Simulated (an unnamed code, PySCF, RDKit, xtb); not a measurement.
# Isomers of B2H2Cl4, a sample narrowed down, part 2 of 2

A sample of isomers of B2H2Cl4 is drawn. Aim: find which of them has the lowest free energy at 298.15 K, then its properties. The sample is small against all isomers, and the most stable one of this formula need not be in it. One structure proposed beforehand is put among the starts (marked given), to see whether the search confirms or beats it.

xtb, the unnamed code and PySCF; isolated molecules. Earlier steps stand in the parts before.

### 12 Putting it together

Energies in kcal/mol from c247a; G adds the thermal terms to the CCSD(T)/def2-SVP + MP2/def2-TZVPP - MP2/def2-SVP energy. The columns left of the relaxed level are at the tight-binding geometries.

```
label                          SMILES     spin  GFN2-xTB  HF/STO-3G  r2SCAN-D4/def2-SVP  PBE0-D4/def2-SVP  HF/def2-SVP  MP2/def2-SVP  CCSD(T)/def2-SVP + MP2/def2-TZVPP - MP2/def2-SVP    G  share at equilibrium     T1
c247a  [Cl][BH]1[Cl][BH]([Cl])[Cl]1 ‡  singlet       0.0        0.0                 0.0               0.0          0.0           0.0                                               0.0  0.0                61.3 %  0.010
c345a  [Cl][BH]1[Cl][BH]([Cl])[Cl]1 ‡  singlet       0.5       -0.4                -0.7              -0.4         -0.1          -0.3                                              -0.4  0.3                38.5 %  0.010
c691a  [Cl][B]1([Cl])[Cl][BH2][Cl]1 ‡  singlet       2.7        2.7                 1.4               1.4          2.6           1.2                                               2.2  3.8                 0.1 %  0.010
```

‡ marks the bonded skeleton alone, with all bonds drawn single: no Lewis structure was assigned that passes a check against the bond lengths.

Lowest found: c247a, `[Cl][BH]1[Cl][BH]([Cl])[Cl]1` ‡, a singlet of point group C2h. Bond lengths: B1–Cl3 1.765 Å, B1–Cl4 1.972 Å, B2–Cl4 1.972 Å, B2–Cl5 1.765 Å, B1–Cl6 1.972 Å, B2–Cl6 1.972 Å, B1–H7 1.198 Å, B2–H8 1.198 Å. Some angles: Cl3–B1–Cl4 111.9°, Cl3–B1–Cl6 111.8°, Cl4–B1–Cl6 93.6°, B1–Cl4–B2 86.4°, Cl4–B2–Cl5 111.9°, Cl4–B2–Cl6 93.6°, Cl5–B2–Cl6 111.8°, B1–Cl6–B2 86.4°, Cl3–B1–H7 119.3°, Cl4–B1–H7 108.6°.

```xyz
8

B     1.0158    0.3457    0.8196
B    -1.0148   -0.3452   -0.8194
Cl    0.8554    0.3713    2.5773
Cl   -0.4162    1.3750   -0.0632
Cl   -0.8695   -0.3760   -2.5783
Cl    0.4241   -1.3727    0.0540
H     2.0640    0.6449    0.3225
H    -2.0588   -0.6430   -0.3126
```

‡ marks the bonded skeleton alone, with all bonds drawn single: no Lewis structure was assigned that passes a check against the bond lengths.

### 13 Density, orbitals and dipole (PBE0/def2-SVPD)

input.yaml reads:

```yaml
crystal:
  periodic: [false, false, false]
  atoms:
    - symbol: B
      position_ang: [1.015766, 0.345666, 0.819604]
    - symbol: B
      position_ang: [-1.014791, -0.345201, -0.819359]
    - symbol: Cl
      position_ang: [0.855407, 0.371317, 2.577329]
    - symbol: Cl
      position_ang: [-0.416195, 1.374999, -0.063217]
    - symbol: Cl
      position_ang: [-0.869486, -0.376033, -2.578275]
    - symbol: Cl
      position_ang: [0.424099, -1.372708, 0.053957]
    - symbol: H
      position_ang: [2.063962, 0.644921, 0.322531]
    - symbol: H
      position_ang: [-2.058762, -0.642959, -0.312560]
basis:
  gaussian:
    orbitals: def2-SVPD
magnetization:
  spin_polarized: false
hamiltonian:
  xc: {name: PBE0}
output: {forces: true, orbitals: {seedname: orbitals}}
```

Launch:

```
$ dft run input.yaml --threads 2 --pin off --max-ram 5220MiB --events-out events.jsonl --progress --plain --runs-dir runs
```

What it wrote (excerpt; [...] marks lines left out):

```text
Warning: RAYON_NUM_THREADS=2 ignored (pool sized by the plan → 2); use --threads N
Functional definition: PBE0
  name "PBE0"
[...]
1538 factors; integrals over basis functions are off by at most 9.8e-4 eV
[...]
mean field -51445.12386279 eV, -1890.5734312000 hartree, gradient 5.9e-5 eV, S^2 0.000000; 0 other end points of the search recorded, 0 dependent functions left out
[...]
Atom 3 at    -0.416195     1.374999    -0.063217 Å, force    -0.015314     0.051238    -0.002122 eV/Å
Atom 4 at    -0.869486    -0.376033    -2.578275 Å, force    -0.004835    -0.007272    -0.150182 eV/Å
Atom 5 at     0.424099    -1.372708     0.053957 Å, force     0.016287    -0.052089     0.002257 eV/Å
Atom 6 at     2.063962     0.644921     0.322531 Å, force    -0.053580    -0.014524     0.031283 eV/Å
Atom 7 at    -2.058762    -0.642959    -0.312560 Å, force     0.053458     0.015552    -0.031082 eV/Å
Dipole moment:     0.001932     0.000618    -0.000646 e Å
```

Run time: 6.3 s. Hardware: 2 threads of Arm Neoverse V1, shared host; peak memory 0.49 GiB.

### 14 Frequencies after a tight-binding relaxation (GFN2-xTB)

start.xyz reads:

```xyz
8
c247a
B      1.015766     0.345666     0.819604
B     -1.014791    -0.345201    -0.819359
Cl     0.855407     0.371317     2.577329
Cl    -0.416195     1.374999    -0.063217
Cl    -0.869486    -0.376033    -2.578275
Cl     0.424099    -1.372708     0.053957
H      2.063962     0.644921     0.322531
H     -2.058762    -0.642959    -0.312560
```

Launch:

```
$ xtb start.xyz --gfn 2 --ohess tight
```

What it wrote (excerpt; [...] marks lines left out):

```text
[...]
         ::                     SUMMARY                     ::
         :::::::::::::::::::::::::::::::::::::::::::::::::::::
         :: total energy             -21.820901712412 Eh    ::
         :: gradient norm              0.000323936245 Eh/a0 ::
         :: HOMO-LUMO gap              6.215039043880 eV    ::
         ::.................................................::
         :: SCC energy               -21.857528118495 Eh    ::
         :: -> isotropic ES            0.073058723754 Eh    ::
         :: -> anisotropic ES          0.000711382857 Eh    ::
         :: -> anisotropic XC         -0.003488624110 Eh    ::
         :: -> dispersion             -0.008242972567 Eh    ::
         :: repulsion energy           0.036626406083 Eh    ::
         :: add. restraining           0.000000000000 Eh    ::
         :: total charge               0.000000000000 e     ::
         :::::::::::::::::::::::::::::::::::::::::::::::::::::
[...]
          | TOTAL ENERGY              -21.820901712462 Eh   |
          | TOTAL ENTHALPY            -21.782034514313 Eh   |
          | TOTAL FREE ENERGY         -21.823761992733 Eh   |
          | GRADIENT NORM               0.000324266017 Eh/α |
[...]
```

### 15 Electronic excitations (TD-PBE0/def2-SVPD)

An in-house driver calls PySCF's response routines at TD-PBE0/def2-SVPD; it has no typed input.

What it wrote:

```text
coarse grid: 9912 points
cycle   1  E = -1890.3539791364  dE =  5.933e-01  |g| = 3.099e-01  |ddm| = 3.576e+00
cycle   2  E = -1890.3357892425  dE =  1.819e-02  |g| = 4.115e-01  |ddm| = 1.103e+00
cycle   3  E = -1890.3832691506  dE = -4.748e-02  |g| = 3.120e-02  |ddm| = 6.378e-01
cycle   4  E = -1890.3835291891  dE = -2.600e-04  |g| = 1.257e-02  |ddm| = 5.509e-02
cycle   5  E = -1890.3835715603  dE = -4.237e-05  |g| = 2.365e-03  |ddm| = 2.248e-02
cycle   6  E = -1890.3835731534  dE = -1.593e-06  |g| = 7.295e-04  |ddm| = 5.049e-03
final grid: 80144 points
cycle   7  E = -1890.5734466394  dE = -2.525e-05  |g| = 2.926e-03  |ddm| = 4.132e-02
cycle   8  E = -1890.5734471908  dE = -5.514e-07  |g| = 2.737e-03  |ddm| = 1.142e-02
cycle   9  E = -1890.5734493457  dE = -2.155e-06  |g| = 6.463e-04  |ddm| = 4.479e-03
cycle  10  E = -1890.5734494565  dE = -1.108e-07  |g| = 9.628e-05  |ddm| = 1.108e-03
cycle  11  E = -1890.5734494589  dE = -2.390e-09  |g| = 2.327e-05  |ddm| = 1.871e-04
cycle  12  E = -1890.5734494591  dE = -1.442e-10  |g| = 7.433e-06  |ddm| = 6.069e-05
converged SCF energy = -1890.5734494591

Static polarisability (au): isotropic 84.429, principal 68.449 77.349 107.489

Singlet excitations
state   eV       nm        f      main configurations
  1   6.4645    191.8   0.00000   H->L 0.89, H-3->L 0.10
  2   6.7233    184.4   0.00103   H-1->L 0.96
  3   6.8643    180.6   0.00000   H->L+1 0.96
  4   6.8816    180.2   0.04244   H-2->L 0.93
  5   6.9824    177.6   0.00001   H-3->L 0.88, H->L 0.09
  6   7.2838    170.2   0.00000   H-4->L 0.98
  7   7.3351    169.0   0.00807   H-2->L+1 0.94
  8   7.5387    164.5   0.20995   H-1->L+1 0.89

Triplet excitations (Tamm-Dancoff, eV): 6.0751 6.4808 6.5649
```

The roots found:

```
excited state  energy (eV)  strength
            1        6.465    0.0000
            2        6.723    0.0010
            3        6.864    0.0000
            4        6.882    0.0424
            5        6.982    0.0000
            6        7.284    0.0000
            7        7.335    0.0081
            8        7.539    0.2099
```

### 16 NMR shieldings (GIAO PBE0/pcSseg-1)

An in-house driver calls PySCF's response routines at GIAO PBE0/pcSseg-1; it has no typed input.

What it wrote:

```text
coarse grid: 9912 points
cycle   1  E = -1890.9991003352  dE =  6.524e-01  |g| = 3.524e-01  |ddm| = 2.611e+00
cycle   2  E = -1890.9758489374  dE =  2.325e-02  |g| = 4.739e-01  |ddm| = 8.512e-01
cycle   3  E = -1891.0352444039  dE = -5.940e-02  |g| = 2.435e-02  |ddm| = 4.952e-01
cycle   4  E = -1891.0353859980  dE = -1.416e-04  |g| = 1.101e-02  |ddm| = 3.410e-02
cycle   5  E = -1891.0354141433  dE = -2.815e-05  |g| = 2.147e-03  |ddm| = 1.286e-02
cycle   6  E = -1891.0354151215  dE = -9.781e-07  |g| = 9.111e-04  |ddm| = 3.425e-03
final grid: 80144 points
cycle   7  E = -1891.0652213045  dE = -4.585e-05  |g| = 5.083e-03  |ddm| = 2.126e-02
cycle   8  E = -1891.0652218431  dE = -5.387e-07  |g| = 3.607e-03  |ddm| = 6.807e-03
cycle   9  E = -1891.0652248442  dE = -3.001e-06  |g| = 1.341e-03  |ddm| = 4.060e-03
cycle  10  E = -1891.0652252844  dE = -4.402e-07  |g| = 1.320e-04  |ddm| = 1.281e-03
cycle  11  E = -1891.0652252881  dE = -3.691e-09  |g| = 2.887e-05  |ddm| = 1.747e-04
cycle  12  E = -1891.0652252882  dE = -1.801e-10  |g| = 8.768e-06  |ddm| = 4.369e-05
converged SCF energy = -1891.0652252882

GIAO shielding tensors (ppm)
atom      isotropic    diamagn.    paramagn.     s11        s22        s33       span
  0 B       89.016     185.546     -96.530     66.857     86.593    113.599     46.742
  1 B       88.952     185.535     -96.583     66.848     86.571    113.437     46.589
  2 Cl     805.268    1146.485    -341.216    690.719    859.555    865.531    174.812
  3 Cl     759.152    1147.420    -388.268    600.990    747.559    928.907    327.916
  4 Cl     805.103    1146.484    -341.381    690.153    859.458    865.698    175.545
  5 Cl     759.113    1147.421    -388.308    600.921    747.531    928.887    327.966
  6 H       26.316      26.361      -0.045     23.327     26.260     29.360      6.033
  7 H       26.306      26.359      -0.053     23.322     26.276     29.321      5.998
```

Isotropic shieldings (absolute, not shifts):

```
atoms  shielding (ppm)
   B1             89.0
   B2             89.0
  Cl3            805.3
  Cl4            759.2
  Cl5            805.1
  Cl6            759.1
   H7            26.32
   H8            26.31
```

### 17 The cation at the same geometry (PBE0/def2-SVPD)

input.yaml: that of step 13 with these lines changed.

```diff
@@ -22,6 +22,7 @@
     orbitals: def2-SVPD
+total_charge: 1
 magnetization:
-  spin_polarized: false
+  spin_polarized: true
+  initial_magnetization: 1
 hamiltonian:
   xc: {name: PBE0}
-output: {forces: true, orbitals: {seedname: orbitals}}
```

Launch:

```
$ dft run input.yaml --threads 2 --pin off --max-ram 5220MiB --events-out events.jsonl --progress --plain --runs-dir runs
```

What it wrote (excerpt; [...] marks lines left out):

```text
Warning: RAYON_NUM_THREADS=2 ignored (pool sized by the plan → 2); use --threads N
[... 2 set-up lines as earlier in the session ...]
[...]
1538 factors; integrals over basis functions are off by at most 9.8e-4 eV
[...]
mean field -51434.34353267 eV, -1890.1772613756 hartree, gradient 1.1e-5 eV, S^2 0.754112; 7 other end points of the search recorded, 0 dependent functions left out
reference -51434.34357802 eV, -1890.1772630421 hartree; 40, 39 occupied and 124, 125 virtual orbitals, 1538 factors
Total energy: -51434.34357802 eV, -1890.1772630421 hartree
```

Wall time 24 s (2 threads of Arm Neoverse V1, shared host); peak memory 0.7 GiB.

Difference from the parent: 10.78 eV.

### 18 The anion at the same geometry (PBE0/def2-SVPD)

input.yaml reads:

```yaml
crystal:
  periodic: [false, false, false]
  atoms:
    - {symbol: B, position_ang: [1.015766, 0.345666, 0.819604]}
    - {symbol: B, position_ang: [-1.014791, -0.345201, -0.819359]}
    - {symbol: Cl, position_ang: [0.855407, 0.371317, 2.577329]}
    - {symbol: Cl, position_ang: [-0.416195, 1.374999, -0.063217]}
    - {symbol: Cl, position_ang: [-0.869486, -0.376033, -2.578275]}
    - {symbol: Cl, position_ang: [0.424099, -1.372708, 0.053957]}
    - {symbol: H, position_ang: [2.063962, 0.644921, 0.322531]}
    - {symbol: H, position_ang: [-2.058762, -0.642959, -0.312560]}
basis:
  gaussian:
    orbitals: def2-SVPD
total_charge: -1
magnetization:
  spin_polarized: true
  initial_magnetization: 1
hamiltonian:
  xc: {name: PBE0}
scf:
  lower_state_search: off
```

Launch:

```
$ dft run input.yaml --threads 2 --pin off --max-ram 5220MiB --events-out events.jsonl --progress --plain --runs-dir runs
```

What it wrote (excerpt; [...] marks lines left out):

```text
Warning: RAYON_NUM_THREADS=2 ignored (pool sized by the plan → 2); use --threads N
[... 2 set-up lines as earlier in the session ...]
[...]
1538 factors; integrals over basis functions are off by at most 9.8e-4 eV
[...]
mean field -51444.65249480 eV, -1890.5561087460 hartree, gradient 8.6e-6 eV, S^2 0.753676; 0 other end points of the search recorded, 0 dependent functions left out
reference -51444.65252956 eV, -1890.5561100236 hartree; 41, 40 occupied and 123, 124 virtual orbitals, 1538 factors
Total energy: -51444.65252956 eV, -1890.5561100236 hartree
Checks for a lower state left out: stability, starts, cluster_reference, orbital_swaps, neighbouring_geometries, increment
```

Wall time 8.4 s (2 threads of Arm Neoverse V1, shared host); peak memory 0.53 GiB.

Parent less the species with the added electron: -0.47 eV. The extra electron isn't bound at this geometry, so the number measures the basis, not the molecule.

### 19 The triplet at the same geometry (PBE0/def2-SVPD)

input.yaml reads:

```yaml
crystal:
  periodic: [false, false, false]
  atoms:
    - symbol: B
      position_ang: [1.015766, 0.345666, 0.819604]
    - symbol: B
      position_ang: [-1.014791, -0.345201, -0.819359]
    - symbol: Cl
      position_ang: [0.855407, 0.371317, 2.577329]
    - symbol: Cl
      position_ang: [-0.416195, 1.374999, -0.063217]
    - symbol: Cl
      position_ang: [-0.869486, -0.376033, -2.578275]
    - symbol: Cl
      position_ang: [0.424099, -1.372708, 0.053957]
    - symbol: H
      position_ang: [2.063962, 0.644921, 0.322531]
    - symbol: H
      position_ang: [-2.058762, -0.642959, -0.312560]
basis:
  gaussian:
    orbitals: def2-SVPD
magnetization:
  spin_polarized: true
  initial_magnetization: 2
hamiltonian:
  xc: {name: PBE0}
```

Launch:

```
$ dft run input.yaml --threads 2 --pin off --max-ram 5220MiB --events-out events.jsonl --progress --plain --runs-dir runs
```

What it wrote (excerpt; [...] marks lines left out):

```text
Warning: RAYON_NUM_THREADS=2 ignored (pool sized by the plan → 2); use --threads N
[... 2 set-up lines as earlier in the session ...]
[...]
1538 factors; integrals over basis functions are off by at most 9.8e-4 eV
[...]
mean field -51438.88801977 eV, -1890.3442681960 hartree, gradient 4.1e-6 eV, S^2 2.007638; 7 other end points of the search recorded, 0 dependent functions left out
reference -51438.88806314 eV, -1890.3442697898 hartree; 41, 39 occupied and 123, 125 virtual orbitals, 1538 factors
Total energy: -51438.88806314 eV, -1890.3442697898 hartree
```

It took 26 s on 2 threads of Arm Neoverse V1, shared host; peak memory 0.71 GiB.

It lies 6.24 eV above the singlet.

### 20 Results

The summary covers parts 1 to 2.

```
                                                   quantity                                                                    value
                                     lowest structure found                             [Cl][BH]1[Cl][BH]([Cl])[Cl]1 ‡, singlet, C2h
                                              next finalist        [Cl][BH]1[Cl][BH]([Cl])[Cl]1 ‡, singlet, 0.3 kcal/mol higher in G
                  share at equilibrium, among the finalists                                                                   61.3 %
                                                     funnel  55 starts, 36 minima at GFN2-xTB, 7 screening runs, 3 relaxed, 3 ranked
harmonic wavenumbers, lowest and highest (PBE0-D4/def2-SVP)                                                          8 and 2707 cm⁻¹
                        rotational constants, same geometry                                             0.1024, 0.02893, 0.0237 cm⁻¹
                             dipole moment (PBE0/def2-SVPD)                                                                   0.01 D
                               HOMO energy (PBE0/def2-SVPD)                                                                 -8.93 eV
                               LUMO energy (PBE0/def2-SVPD)                                                                 -1.18 eV
                             HOMO–LUMO gap (PBE0/def2-SVPD)                                                                  7.74 eV
                      lowest excitation (TD-PBE0/def2-SVPD)                                                      6.46 eV (f = 0.000)
               strongest of the states computed, same level                                                      7.54 eV (f = 0.210)
        lowest triplet excitation, same level, Tamm-Dancoff                                                                  6.08 eV
                                 vertical ionisation energy                                                                 10.78 eV
                                 vertical electron affinity                       -0.47 eV (unbound: the value depends on the basis)
                              vertical triplet less singlet                                                                 +6.24 eV
```

**Reading.** The lowest structure found is `[Cl][BH]1[Cl][BH]([Cl])[Cl]1` ‡. The next finalist is drawn with the same bonds. At 0.3 kcal/mol the two aren't resolved. With modes this soft, harmonic terms can't settle so small a difference. GFN2-xTB, HF/STO-3G, r2SCAN-D4/def2-SVP, PBE0-D4/def2-SVP, HF/def2-SVP and MP2/def2-SVP already put its bonding pattern lowest among the structures in one piece. A loose complex, ClBCl.ClBCl, lay -5.3 kcal/mol from the best structure in one piece at the screening level; it was neither relaxed nor ranked, and may be the true minimum. The structure proposed beforehand is the winner. Lowest found is not proven lowest: the search is finite, and each finalist counts with one conformer. The lowest isomer need not be the one that is made and kept in a bottle, which depends on barriers.

‡ marks the bonded skeleton alone, with all bonds drawn single: no Lewis structure was assigned that passes a check against the bond lengths.
